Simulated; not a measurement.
# RbOs2: what a guessed cell relaxes into, part 2 of 2

Aim: relax a trial structure of RbOs2 and see where it ends.

DFT PBE, scalar-relativistic, plane waves, PAW. The steps go on from the part before.

## Step 4: Coarse relaxation, continued

The end of the coarse run is made exact in the group found at a tolerance of 0.06 Å and reduced to its primitive cell.

File input.yaml:

```yaml
crystal:
  lattice:
    - [4.0493629521, 0.0, 0.0]
    - [-2.024681476, 3.5068511856, 0.0]
    - [0.0, 0.0, 6.0143653837]
  atoms:
    - { symbol: Rb, position: [0.0, 0.0, 0.0] }
    - { symbol: Os, position: [0.6666666667, 0.3333333333, 0.5327636528] }
    - { symbol: Os, position: [0.3333333333, 0.6666666667, 0.4672363472] }
basis:
  ecutwfc: 420
kpoints:
  mp_grid: { grid: [6, 6, 4] }
hamiltonian:
  xc: pbe
scf:
  occupations: { method: gaussian, width: 0.1 }
  lower_state_search: "off"
output:
  forces: true
  stress: true
  eigenvalues: true
relax:
  adjacent_minimum: "off"
  f_tol: 0.04
  max_steps: 70
  cell: { stress_tol: 0.4 }
```

The run is started by

```console
$ dft run input.yaml --threads 1 --pin off --max-ram 2048MiB --backend cpu --events-out ev --progress --plain --runs-dir out
```

Standard output, shortened:

```text
Warning: RAYON_NUM_THREADS=1 ignored (pool sized by the plan → 1); use --threads N
[...]
Pseudopotentials: kind: paw
Pseudopotential: Rb, paw, valence charge 9, recommended cutoff 420 eV (normal), Rb.paw
Pseudopotential: Os, paw, valence charge 16, recommended cutoff 420 eV (normal), Os.paw
Functional definition: PBE
[...]
Crystal: 3 atoms, lattice volume = 85.407 Å³
[...]
  cell:  # Å, volume = 85.2932 Å³
    - [4.04915736995859, -2.886593791912367e-11, -9.609996688881107e-20]
    - [-2.0245786849542964, 3.506673146319556, -9.60999668911862e-20]
    - [-1.4273364010092e-19, -2.4722191660404664e-19, 6.00695694499246]
  atoms:
    - { symbol: Rb, position: [1.3411452529966566e-35, 1.1039927013061471e-46, 0.0] }
    - { symbol: Os, position: [0.6666666666666666, 0.33333333333333337, 0.5324610915591735] }
    - { symbol: Os, position: [0.33333333333333326, 0.6666666666666665, 0.4675389084408266] }
```

It took 11 s on 1 thread of Arm Neoverse V1, shared host; peak memory 0.37 GiB.

Relaxation path:

| step | energy from step 1 (eV/cell) | largest force component (eV/Å) | pressure (GPa) | volume (Å³) |
| --- | --- | --- | --- | --- |
| 1 | 0.0000 | 0.0602 | -0.16 | 85.41 |
| 2 | 0.0003 | 0.1292 | 0.03 | 85.25 |
| 3 | -0.0003 | 0.0039 | -0.06 | 85.29 |
| 4 | -0.0003 | 0.0039 | -0.06 | 85.29 |

Step 1 is the start. Step 4 repeats the geometry before it on a plane-wave basis chosen anew for that cell, so its energy need not be comparable with the rows above. Step 2 was tried and not accepted.

|  | before | after | change |
| --- | --- | --- | --- |
| a (Å) | 4.049 | 4.049 | 0.0 % |
| b (Å) | 4.049 | 4.049 | 0.0 % |
| c (Å) | 6.014 | 6.007 | -0.1 % |
| volume (Å³/atom) | 28.47 | 28.43 | -0.1 % |
| shortest distance (Å) | 2.371 | 2.370 | 0.0 % |
| space group (0.01 Å) | P-3m1 | P-3m1 | same |

The run keeps the 12 symmetry operations of the start, so it could not have lowered the symmetry.

## Step 5: Spin check on a coarse mesh

File input.yaml:

```yaml
crystal:
  lattice:
    - [4.04915737, 0.0, 0.0]
    - [-2.024578685, 3.5066731463, 0.0]
    - [0.0, 0.0, 6.006956945]
  atoms:
    - { symbol: Rb, position: [0.0, 0.0, 0.0] }
    - { symbol: Os, position: [0.6666666667, 0.3333333333, 0.5324610916], spin: 1.0 }
    - { symbol: Os, position: [0.3333333333, 0.6666666667, 0.4675389084], spin: 1.0 }
basis:
  ecutwfc: 420
kpoints:
  mp_grid: { grid: [6, 6, 4] }
hamiltonian:
  xc: pbe
scf:
  occupations: { method: gaussian, width: 0.1 }
  lower_state_search: "off"
output:
  forces: true
  stress: true
  eigenvalues: true
  populations: true
magnetization:
  spin_polarized: true
```

The run is started by

```console
$ dft run input.yaml --threads 1 --pin off --max-ram 2048MiB --backend cpu --events-out ev --progress --plain --runs-dir out
```

Standard output, shortened:

```text
[...]
SCF converged after 16 iterations
Magnetization: -0.0000 μB (20.5000 up, 20.5000 down)
Absolute magnetization: 0.0000 μB (∫|ρ↑−ρ↓|, with the PAW one-centre terms)
Spin contamination: 0.0000 ħ² per cell (⟨S²⟩ above its minimum at these occupations)
[...]
       -0.005622       0.000000       0.000000
       -0.000000      -0.005622       0.000000
        0.000000       0.000000      -0.154054
  P = ⅓ Tr σ = -0.0551 GPa (-0.551 kbar)
--- Band table (eV; the first three rows and the last of 48) ---
[... band rows left out ...]
[...]
--- Löwdin populations: 3 sites ---
  site symbol       q [e]    m [muB]
     0     Rb      8.4640    -0.0000
     1     Os     16.1124    -0.0000
     2     Os     16.1124    -0.0000
  spilling = 0.007589 (of n_electrons = 41.000000)
```

Wall time 11 s (1 thread of Arm Neoverse V1, shared host); peak memory 0.37 GiB.

Site by site:

```csv
atom,Löwdin electrons
Rb1,8.46
Os2,16.11
Os3,16.11
```

The Löwdin counts miss 0.31 of the 41 electrons, which the atomic orbitals do not span, so they are no charges.

The same cell is solved with trial moments on Os. The largest site moment that stays is 0.00 μB and the cell's total 0.00 μB. The workflow keeps spin only above 0.25 μB on a site, so the next run goes without spin.

## Step 6: Full relaxation

The end of the coarse run is made exact in the group found at a tolerance of 0.06 Å and reduced to its primitive cell.

File input.yaml:

```yaml
crystal:
  lattice:
    - [4.04915737, 0.0, 0.0]
    - [-2.024578685, 3.5066731463, 0.0]
    - [0.0, 0.0, 6.006956945]
  atoms:
    - { symbol: Rb, position: [0.0, 0.0, 0.0] }
    - { symbol: Os, position: [0.6666666667, 0.3333333333, 0.5324610916] }
    - { symbol: Os, position: [0.3333333333, 0.6666666667, 0.4675389084] }
basis:
  ecutwfc: 420
kpoints:
  mp_grid: { grid: [12, 12, 8] }
hamiltonian:
  xc: pbe
scf:
  occupations: { method: gaussian, width: 0.1 }
output:
  forces: true
  stress: true
  eigenvalues: true
relax:
  adjacent_minimum: "off"
  f_tol: 0.01
  max_steps: 80
  cell: { stress_tol: 0.05 }
```

The run is started by

```console
$ dft run input.yaml --threads 1 --pin off --max-ram 2048MiB --backend cpu --events-out ev --progress --plain --runs-dir out
```

Standard output:

```text
Warning: RAYON_NUM_THREADS=1 ignored (pool sized by the plan → 1); use --threads N
[... 9 set-up lines as earlier in the session ...]
Crystal: 3 atoms, lattice volume = 85.293 Å³
Basis set: ecut = 420 eV, 1665 PW (Γ), exchange–correlation on 60×60×90 points (8 copies of the dense FFT grid, shifted against one another)
Bands: 25, of which v1, the nominal top of the filled ones, is band 21 counted from 1 (20 counted from 0)
[... 1 set-up line as earlier in the session ...]
Space group: P-3m1 (ITA 164), of the structure as read, at distance tolerance 4.4e-5 Å
k-points: 131 of 1152
[... 8 set-up lines as earlier in the session ...]
SCF iter   1: F=—  HF=-26033.243508 eV  |F-HF|=—  |Δ(HF+E_count)|=         —  Δρ=8.81e-3  dr2=2.64e-2  ethr=1.77e-3  ⟨swp⟩=6.0  Hψ=14345  notcnv=0
preconditioner: auto → LDOS  [metal: Δε(μ)=0.005 eV  Ē_g=6.966 eV  σ=0.100 eV  W_gap=0.03  n_scr=22 (ndim 8)  ℏωp=19.3 eV  f_vac=0.062  D(μ)=1.89/eV (n_scr^D=8)  β→1.0]
SCF iter   2: F=—  HF=-26033.243767 eV  |F-HF|=—  |Δ(HF+E_count)|=   2.59e-4  Δρ=2.11e-3  dr2=4.34e-3  ethr=6.44e-5  ⟨swp⟩=2.2  Hψ=6530  notcnv=0
SCF iter   3: F=—  HF=-26033.243061 eV  |F-HF|=—  |Δ(HF+E_count)|=   7.06e-4  Δρ=1.11e-3  dr2=1.32e-3  ethr=1.06e-5  ⟨swp⟩=2.0  Hψ=5693  notcnv=0
SCF iter   4: F=—  HF=-26033.242757 eV  |F-HF|=—  |Δ(HF+E_count)|=   3.03e-4  Δρ=3.20e-4  dr2=6.91e-5  ethr=3.23e-6  ⟨swp⟩=2.0  Hψ=3960  notcnv=0
SCF iter   5: F=—  HF=-26033.242742 eV  |F-HF|=—  |Δ(HF+E_count)|=   1.52e-5  Δρ=7.06e-5  dr2=2.85e-6  ethr=1.68e-7  ⟨swp⟩=2.1  Hψ=5421  notcnv=0
SCF iter   6: F=—  HF=-26033.242743 eV  |F-HF|=—  |Δ(HF+E_count)|=   1.10e-6  Δρ=1.39e-5  dr2=1.95e-7  ethr=6.96e-9  ⟨swp⟩=2.2  Hψ=4972  notcnv=0
SCF iter   7: F=-26033.242743 eV  HF=-26033.242743 eV  |F-HF|=3.97e-9  |Δ(HF+E_count)|=   4.46e-8  Δρ=2.36e-6  dr2=5.60e-9  ethr=2.44e-10  ⟨swp⟩=6.0  Hψ=13362  notcnv=0
SCF 1 converged in 7 iterations: F = -26033.242743 eV  dr2 = 5.60e-9
relax step   1: F+E_penalty+E_count = -26033.24274339 eV  Δ(F+E_penalty+E_count) = +0.000e0 eV  max|allowed force component| = 1.445e-1 eV/Å  Δτ_max = 0.0000 Å  P = -0.023 GPa  Ω = 85.293 Å³  (7 SCF iters, dr2 threshold 1.00e-7 eV, accepted)
Crystal: 3 atoms, lattice volume = 84.955 Å³
[... 2 set-up lines as earlier in the session ...]
iter 1 solved again at ethr=5.90e-6 eV; its pass at ethr=3.10e-3 eV (dr2=2.42e-3 eV) is discarded
SCF iter   1: F=—  HF=-26033.240558 eV  |F-HF|=—  |Δ(HF+E_count)|=         —  Δρ=2.31e-3  dr2=2.56e-3  ethr=5.90e-6  ⟨swp⟩=2.0  Hψ=14589  notcnv=0
preconditioner: auto → LDOS  [metal: Δε(μ)=0.022 eV  Ē_g=6.971 eV  σ=0.100 eV  W_gap=0.12  n_scr=22 (ndim 8)  ℏωp=19.3 eV  f_vac=0.060  D(μ)=1.87/eV (n_scr^D=8)  β→1.0]
SCF iter   2: F=—  HF=-26033.240217 eV  |F-HF|=—  |Δ(HF+E_count)|=   3.41e-4  Δρ=8.78e-4  dr2=9.43e-4  ethr=5.90e-6  ⟨swp⟩=2.1  Hψ=5631  notcnv=0
SCF iter   3: F=—  HF=-26033.239891 eV  |F-HF|=—  |Δ(HF+E_count)|=   3.26e-4  Δρ=1.89e-4  dr2=4.06e-5  ethr=2.30e-6  ⟨swp⟩=2.0  Hψ=5481  notcnv=0
SCF iter   4: F=—  HF=-26033.239885 eV  |F-HF|=—  |Δ(HF+E_count)|=   5.93e-6  Δρ=6.45e-5  dr2=4.09e-6  ethr=9.89e-8  ⟨swp⟩=2.1  Hψ=4536  notcnv=0
SCF iter   5: F=-26033.239885 eV  HF=-26033.239885 eV  |F-HF|=1.38e-7  |Δ(HF+E_count)|=   2.39e-7  Δρ=1.49e-5  dr2=2.46e-7  ethr=7.32e-10  ⟨swp⟩=3.1  Hψ=13541  notcnv=0
SCF 2 converged in 5 iterations: F = -26033.239885 eV  dr2 = 2.46e-7
relax step   2: F+E_penalty+E_count = -26033.23988479 eV  Δ(F+E_penalty+E_count) = +2.859e-3 eV  max|allowed force component| = 3.249e-1 eV/Å  Δτ_max = 0.0177 Å  P = -0.166 GPa  Ω = 84.955 Å³  energy of the carried Pulay correction = +5.259e-5 eV  (5 SCF iters, dr2 threshold 3.00e-7 eV, rejected (line search))
Crystal: 3 atoms, lattice volume = 85.086 Å³
iter 1 solved again at ethr=2.92e-6 eV; its pass at ethr=3.10e-3 eV (dr2=1.20e-3 eV) is discarded
SCF iter   1: F=—  HF=-26033.244038 eV  |F-HF|=—  |Δ(HF+E_count)|=         —  Δρ=1.61e-3  dr2=1.29e-3  ethr=2.92e-6  ⟨swp⟩=2.0  Hψ=14861  notcnv=0
preconditioner: auto → LDOS  [metal: Δε(μ)=0.021 eV  Ē_g=6.977 eV  σ=0.100 eV  W_gap=0.12  n_scr=22 (ndim 8)  ℏωp=19.3 eV  f_vac=0.060  D(μ)=1.93/eV (n_scr^D=8)  β→1.0]
SCF iter   2: F=—  HF=-26033.243872 eV  |F-HF|=—  |Δ(HF+E_count)|=   1.66e-4  Δρ=6.31e-4  dr2=4.88e-4  ethr=2.92e-6  ⟨swp⟩=2.2  Hψ=5705  notcnv=0
SCF iter   3: F=—  HF=-26033.243703 eV  |F-HF|=—  |Δ(HF+E_count)|=   1.69e-4  Δρ=1.32e-4  dr2=1.91e-5  ethr=1.19e-6  ⟨swp⟩=2.0  Hψ=5480  notcnv=0
SCF iter   4: F=—  HF=-26033.243695 eV  |F-HF|=—  |Δ(HF+E_count)|=   7.53e-6  Δρ=4.52e-5  dr2=1.97e-6  ethr=4.65e-8  ⟨swp⟩=2.1  Hψ=4521  notcnv=0
SCF iter   5: F=—  HF=-26033.243695 eV  |F-HF|=—  |Δ(HF+E_count)|=   2.12e-7  Δρ=1.04e-5  dr2=1.17e-7  ethr=4.81e-9  ⟨swp⟩=2.5  Hψ=5371  notcnv=0
SCF iter   6: F=—  HF=-26033.243695 eV  |F-HF|=—  |Δ(HF+E_count)|=   9.62e-8  Δρ=2.60e-6  dr2=9.36e-9  ethr=2.86e-10  ⟨swp⟩=2.0  Hψ=4319  notcnv=0
SCF iter   7: F=—  HF=-26033.243695 eV  |F-HF|=—  |Δ(HF+E_count)|=  8.51e-10  Δρ=5.78e-7  dr2=3.81e-10  ethr=2.28e-11  ⟨swp⟩=2.5  Hψ=5037  notcnv=0
SCF iter   8: F=—  HF=-26033.243695 eV  |F-HF|=—  |Δ(HF+E_count)|=  2.51e-10  Δρ=2.31e-7  dr2=6.35e-11  ethr=1.00e-12  ⟨swp⟩=2.7  Hψ=5466  notcnv=0
SCF iter   9: F=-26033.243695 eV  HF=-26033.243695 eV  |F-HF|=2.18e-11  |Δ(HF+E_count)|=  3.64e-12  Δρ=3.55e-8  dr2=7.29e-13  ethr=1.00e-12  ⟨swp⟩=6.0  Hψ=14497  notcnv=0
SCF 3 converged in 9 iterations: F = -26033.243695 eV  dr2 = 7.29e-13
relax step   3: F+E_penalty+E_count = -26033.24369530 eV  Δ(F+E_penalty+E_count) = -9.519e-4 eV  max|allowed force component| = 8.431e-4 eV/Å  Δτ_max = 0.0057 Å  P = -0.040 GPa  Ω = 85.086 Å³  energy of the carried Pulay correction = +3.224e-5 eV  (9 SCF iters, accepted)
Crystal: 3 atoms, lattice volume = 85.000 Å³
iter 1 solved again at ethr=1.73e-8 eV; its pass at ethr=3.10e-3 eV (dr2=7.08e-6 eV) is discarded
SCF iter   1: F=—  HF=-26033.243741 eV  |F-HF|=—  |Δ(HF+E_count)|=         —  Δρ=5.55e-5  dr2=2.79e-6  ethr=1.73e-8  ⟨swp⟩=3.0  Hψ=18232  notcnv=0
preconditioner: auto → LDOS  [metal: Δε(μ)=0.026 eV  Ē_g=6.977 eV  σ=0.100 eV  W_gap=0.14  n_scr=22 (ndim 8)  ℏωp=19.3 eV  f_vac=0.060  D(μ)=1.92/eV (n_scr^D=8)  β→1.0]
SCF iter   2: F=—  HF=-26033.243738 eV  |F-HF|=—  |Δ(HF+E_count)|=   3.51e-6  Δρ=2.21e-5  dr2=4.52e-7  ethr=6.81e-9  ⟨swp⟩=2.4  Hψ=5044  notcnv=0
SCF iter   3: F=—  HF=-26033.243738 eV  |F-HF|=—  |Δ(HF+E_count)|=   1.00e-7  Δρ=5.56e-6  dr2=2.80e-8  ethr=1.10e-9  ⟨swp⟩=2.0  Hψ=5712  notcnv=0
SCF iter   4: F=-26033.243738 eV  HF=-26033.243738 eV  |F-HF|=1.20e-10  |Δ(HF+E_count)|=   3.90e-9  Δρ=8.69e-7  dr2=9.85e-10  ethr=4.37e-11  ⟨swp⟩=4.0  Hψ=10486  notcnv=0
SCF 4 converged in 4 iterations: F = -26033.243738 eV  dr2 = 9.85e-10
relax step   4: F+E_penalty+E_count = -26033.24373778 eV  Δ(F+E_penalty+E_count) = -4.248e-5 eV  max|allowed force component| = 2.408e-3 eV/Å  Δτ_max = 0.0003 Å  P = -0.011 GPa  Ω = 85.000 Å³  energy of the carried Pulay correction = +4.553e-5 eV  (4 SCF iters, dr2 threshold 1.79e-8 eV, accepted)
[... 1 set-up line as earlier in the session ...]
iter 1 solved again at ethr=3.44e-7 eV; its pass at ethr=3.10e-3 eV (dr2=1.41e-4 eV) is discarded
SCF iter   1: F=—  HF=-26033.243696 eV  |F-HF|=—  |Δ(HF+E_count)|=         —  Δρ=6.67e-6  dr2=6.49e-9  ethr=3.44e-7  ⟨swp⟩=3.0  Hψ=22849  notcnv=0
eigensolver tolerance schedule: the retry pair's looser diagonalisation over-reported the residual by 21749.48 of it (diagonalisation noise at an unbounded share of the residual, at the tolerance the schedule requests for it); recorded, not acted on — ethr = c·dr2/N_el stays at c = 1.0e-1
SCF iter   2: F=—  HF=-26033.243692 eV  |F-HF|=—  |Δ(HF+E_count)|=   3.71e-6  Δρ=2.12e-6  dr2=2.91e-9  ethr=1.58e-11  ⟨swp⟩=4.0  Hψ=9102  notcnv=0
SCF iter   3: F=—  HF=-26033.243692 eV  |F-HF|=—  |Δ(HF+E_count)|=  8.04e-10  Δρ=5.91e-7  dr2=3.14e-10  ethr=7.10e-12  ⟨swp⟩=2.7  Hψ=5571  notcnv=0
SCF iter   4: F=-26033.243692 eV  HF=-26033.243692 eV  |F-HF|=0.00e0  |Δ(HF+E_count)|=  6.18e-11  Δρ=1.63e-7  dr2=2.23e-11  ethr=1.00e-12  ⟨swp⟩=5.3  Hψ=17322  notcnv=0
SCF 5 converged in 4 iterations: F = -26033.243692 eV  dr2 = 2.23e-11
relax step   5: F+E_penalty+E_count = -26033.24369233 eV  Δ(F+E_penalty+E_count) = +4.545e-5 eV  max|allowed force component| = 2.384e-3 eV/Å  Δτ_max = 0.0000 Å  P = -0.011 GPa  Ω = 85.000 Å³  stress off target by 3.25e-2 GPa  SCF on the basis re-selected at this cell (its energy is not comparable with the rows above)  (4 SCF iters)
basis re-selected at this cell: Δ(F+E_penalty+E_count) = +4.545e-5 eV, ΔP = +0.001 GPa vs the last step (what re-selecting the basis moved, of the pressure what is left beyond the Pulay correction that the steps carried, after the strain that the cell walked since its last selection, with what the two solves' SCF thresholds leave and, on support functions, any second-order correction that the steps lacked; it is no measure of the basis error at this ecutwfc). This SCF's stress stands 3.25e-2 GPa from its target on what of the cell is left free (relax.cell.stress_tol is 5.00e-2 GPa) and its largest allowed force component is 2.38e-3 eV/Å (relax.f_tol is 1.00e-2 eV/Å): within both
SCF converged after 4 iterations
Free energy (F): -26033.243692 eV
Harris-Foulkes:  -26033.243692 eV  (|F-HF|=0.00e0)
Internal energy: -26033.234079 eV  (E = F + TS)
E sigma→0 (E₀):  -26033.238886 eV
Entropy (-TS):   -0.009613 eV (-3.204 meV/atom)
Fermi energy:    9.997782 eV
--- Per-component energies (eV) ---
  E_band       = -640.769715
  E_kinetic    = 1311.549409
  E_local      = -4816.225433  (includes V_loc(G=0)·N_el)
  E_nonlocal   = 173.290430
  E_hartree    = 1922.995369
  E_xc         = -659.669889
  E_vxc        = -699.034746  (∫ρ·V_xc dr)
  E_paw        = -20641.906411  (= ΣΔE_a)
  E_vpaw       = -456.340160  (= ΣTr[D̂ρ^β])
  E_aug_tail   = -0.000133  (compensation charges beyond the density's cutoff)
  E_ewald      = -3323.267421
  E_smearing   = -0.009613  (= −TS)
  E_closure    = 0.000000  (closes the sum)
  Σ components = -26033.243692   (vs F -26033.243692, Δ=0.00e0)
--- Forces (eV/Å), atoms counted from 1 ---
  atom   1  Rb    -0.00000000     0.00000000     0.00000000
  atom   2  Os    -0.00000000    -0.00000000    -0.00238412
  atom   3  Os     0.00000000     0.00000000     0.00238412
  max |Σ_I F_I| component: 1.85e-17 eV/Å
--- Stress (GPa, compression-positive) ---
        0.000505      -0.000000      -0.000000
       -0.000000       0.000505      -0.000000
       -0.000000      -0.000000      -0.032539
  P = ⅓ Tr σ = -0.0105 GPa (-0.105 kbar)
--- Band table (eV; the first three rows and the last of 131) ---
  k-point 0: bands = ["-75.8922", "-75.6339", "-35.9246", "-35.9246", "-35.1466", "-34.9128", "-34.7196", "-34.7196", "-16.9244", "-1.0376", "-0.8425", "-0.8425", "3.6025", "6.7009", "6.7009", "7.2891", "7.5456", "7.5456", "9.1104", "9.1104", "9.7694", "11.1918", "11.1918", "11.4772", "12.9749"]
  k-point 1: bands = ["-75.8922", "-75.6339", "-35.9246", "-35.9246", "-35.1466", "-34.9128", "-34.7196", "-34.7196", "-16.9243", "-1.0515", "-0.8426", "-0.8426", "3.6509", "6.6985", "6.6985", "7.3418", "7.5482", "7.5482", "9.1013", "9.1013", "9.7586", "11.0267", "11.2054", "11.2054", "13.3512"]
  k-point 2: bands = ["-75.8922", "-75.6339", "-35.9245", "-35.9245", "-35.1466", "-34.9127", "-34.7196", "-34.7196", "-16.9240", "-1.0845", "-0.8427", "-0.8427", "3.7694", "6.6927", "6.6927", "7.5021", "7.5545", "7.5545", "9.0795", "9.0795", "9.6794", "10.3119", "11.2378", "11.2378", "13.8923"]
  k-point 130: bands = ["-75.7639", "-75.7639", "-36.0763", "-35.4173", "-35.4173", "-34.9400", "-34.9400", "-34.5509", "-16.8691", "-1.2451", "-1.2451", "-0.9237", "4.8477", "6.3568", "6.3568", "6.5680", "7.6906", "7.6906", "9.3234", "9.3234", "10.7907", "11.5286", "11.5286", "12.5631", "13.7623"]
--- Relaxed structure (4 steps of the walk, 3 accepted, 1 SCFs on fresh bases) ---
  F+E_penalty+E_count = -26033.24369233 eV   max|allowed force component| = 2.384e-3 eV/Å   (the final SCF, on the basis selected at the relaxed cell)
  cell:  # Å, volume = 85.0003 Å³
    - [4.04748859025402, 0.0, 1.8897123915925923e-33]
    - [-2.02374429512701, 3.505227940687646, -5.004102430475926e-32]
    - [0.0, -8.410209782582014e-32, 5.991263169775464]
  atoms:
    - { symbol: Rb, position: [1.083254404854319e-35, 2.3646909836373432e-35, 3.008184738719106e-21] }
    - { symbol: Os, position: [0.6666666666666667, 0.3333333333333334, 0.5334655703221427] }
    - { symbol: Os, position: [0.3333333333333334, 0.6666666666666669, 0.46653442967785747] }
```

It took 69 s on 1 thread of Arm Neoverse V1, shared host; peak memory 0.5 GiB.

The steps of the relaxation:

| step | energy from step 1 (eV/cell) | largest force component (eV/Å) | pressure (GPa) | volume (Å³) |
| --- | --- | --- | --- | --- |
| 1 | 0.0000 | 0.1445 | -0.02 | 85.29 |
| 2 | 0.0029 | 0.3249 | -0.17 | 84.95 |
| 3 | -0.0010 | 0.0008 | -0.04 | 85.09 |
| 4 | -0.0010 | 0.0024 | -0.01 | 85.00 |
| 5 | -0.0009 | 0.0024 | -0.01 | 85.00 |

Step 1 is the start. Step 5 repeats the geometry before it on a plane-wave basis chosen anew for that cell, so its energy need not be comparable with the rows above. Step 2 was tried and not accepted.

|  | before | after | change |
| --- | --- | --- | --- |
| a (Å) | 4.049 | 4.047 | 0.0 % |
| b (Å) | 4.049 | 4.047 | 0.0 % |
| c (Å) | 6.007 | 5.991 | -0.3 % |
| volume (Å³/atom) | 28.43 | 28.33 | -0.3 % |
| shortest distance (Å) | 2.370 | 2.371 | 0.0 % |
| space group (0.01 Å) | P-3m1 | P-3m1 | same |

Forces and stress were held to the start's 12 operations: a distortion of lower symmetry was not tested.

## Step 7: Variant: mp_grid.grid [15, 15, 10]

File input.yaml:

```yaml
crystal:
  lattice:
    - [4.0474885903, 0.0, 0.0]
    - [-2.0237442951, 3.5052279407, 0.0]
    - [0.0, 0.0, 5.9912631698]
  atoms:
    - { symbol: Rb, position: [0.0, 0.0, 0.0] }
    - { symbol: Os, position: [0.6666666667, 0.3333333333, 0.5334655703] }
    - { symbol: Os, position: [0.3333333333, 0.6666666667, 0.4665344297] }
basis:
  ecutwfc: 420
kpoints:
  mp_grid: { grid: [15, 15, 10] }
hamiltonian:
  xc: pbe
scf:
  occupations: { method: gaussian, width: 0.1 }
output:
  forces: true
  eigenvalues: true
  stress: true
```

The run is started by

```console
$ dft run input.yaml --threads 1 --pin off --max-ram 2048MiB --backend cpu --events-out ev --progress --plain --runs-dir out
```

Standard output, shortened:

```text
Warning: RAYON_NUM_THREADS=1 ignored (pool sized by the plan → 1); use --threads N
[...]
[... 4 set-up lines as earlier in the session ...]
[...]
Crystal: 3 atoms, lattice volume = 85.000 Å³
[...]
Fermi energy:    10.006290 eV
[...]
--- Forces (eV/Å), atoms counted from 1 ---
  atom   1  Rb     0.00000000     0.00000000     0.00000000
  atom   2  Os    -0.00000000    -0.00000000    -0.01864938
  atom   3  Os     0.00000000     0.00000000     0.01864938
[...]
--- Stress (GPa, compression-positive) ---
        0.016597       0.000000      -0.000000
        0.000000       0.016597      -0.000000
       -0.000000      -0.000000      -0.035230
  P = ⅓ Tr σ = -0.0007 GPa (-0.007 kbar)
--- Band table (eV; the first three rows and the last of 238) ---
[... band rows left out ...]
[...]
```

Wall time 22 s (1 thread of Arm Neoverse V1, shared host); peak memory 0.6 GiB.

```csv
run,ending,energy change,pressure (GPa),gap (eV),force (eV/Å),cycles,time
step 6,converged,0,0.0,0.00,0.00,-,69 s
variant,converged,+1.2 meV/atom,0.0,0.00,0.02,7,22 s
```

Changing the k-point mesh moves the energy by +1.2 meV/atom. Sampling errors of the energy have no fixed sign.

## Step 8: Outcome

This closing draws on all 2 parts. Changes of volume or cell count from the first structure of part 1.

| quantity | value |
| --- | --- |
| symmetry at the end (tolerance 0.05 Å) | space group P-3m1 (No. 164) |
| conventional cell | a = 4.047 Å, b = 4.047 Å, c = 5.991 Å, α = 90.00°, β = 90.00°, γ = 120.00° |
| volume | 28.33 Å³/atom |
| energy over the elements | +1.07 eV/atom |
| gap on the mesh | none (metal) |

**Reading.** The space group P-3m1 (No. 164) is kept, and the volume per atom shrinks by 27.1 % from the first guess. With a positive formation energy it can't be a ground state. No finished test with a distortion of lower symmetry is shown, so the end may be a saddle point. The runs treat Os without spin-orbit coupling. Other magnetic orders were not searched.
